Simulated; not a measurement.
What does this script print? It uses an electronic-structure code through its Python package.

The script reads `ch6al2o.xyz`:
```text
10

C    -0.82770   -0.13890   -1.55330
Al   -0.08950   -0.47860    0.22030
O    -0.08050   -2.19300    0.84650
Al    0.93390    1.39010    1.57370
H    -1.23770   -1.04620   -2.03580
H    -1.72400    0.62810   -1.45100
H    -0.07710    0.36070   -2.21660
H     0.85270   -2.54170    0.52990
H     1.50280    1.09320    3.05130
H     0.83020    2.87500    1.03800
```

Script `run_tae.py`:
```python
"""Atomisation energy of CH6Al2O at the given geometry."""

from collections import Counter

import dft as az


def total_energy(molecule, charge=0, unpaired=0):
    calc = molecule.calculation().basis(gaussian="pcseg-2").functional("HF").accuracy("high")
    if charge:
        calc = calc.charge(charge)
    if unpaired:
        calc = calc.spin("collinear", total=unpaired)
    return calc.run(threads=1, pin="off").report["free_energy_ev"]

system = az.Crystal.molecule_from_extxyz("ch6al2o.xyz")

# unpaired electrons of the ground-state atoms
unpaired = {"C": 2, "Al": 1, "O": 2, "H": 1}
counts = Counter(site.symbol for site in system.cartesian_sites)
atom_energy = {s: total_energy(az.Crystal.molecule().atom(s, (0, 0, 0)), 0, unpaired[s]) for s in counts}
whole = total_energy(system, 0, 0)
for s, e in atom_energy.items():
    print(f"{s:2s} x{counts[s]}  {e:14.5f} eV")
print(f"CH6Al2O: {whole:.5f} eV")
split = sum(counts[s] * e for s, e in atom_energy.items()) - whole
print(f"atomisation energy (no zero-point term): {96.485332 * split:.1f} kJ/mol, {split / sum(counts.values()):.3f} eV an atom")
```

Output of `python run_tae.py`:
```text
C  x1     -1025.57196 eV
Al x2     -6581.60005 eV
O  x1     -2035.71315 eV
H  x6       -13.60238 eV
CH6Al2O: -16330.11460 eV
atomisation energy (no zero-point term): 2317.1 kJ/mol, 2.402 eV an atom
```

2317.1 kJ/mol from the electronic energies, without the zero-point term.

Caveats:
- The settings weren't tested for convergence.
- The geometry is a force-field or estimated start, not a minimum of this method, and the basis set is short of its limit. All parts are taken at fixed geometry, without zero-point energy.
- Hartree-Fock leaves correlation out, so bond, atomisation and ionisation energies come out well too low.
- Hardware and time: 27 s on 1 thread of Arm Neoverse V2, with other jobs on the host, peak memory 1.1 GiB.
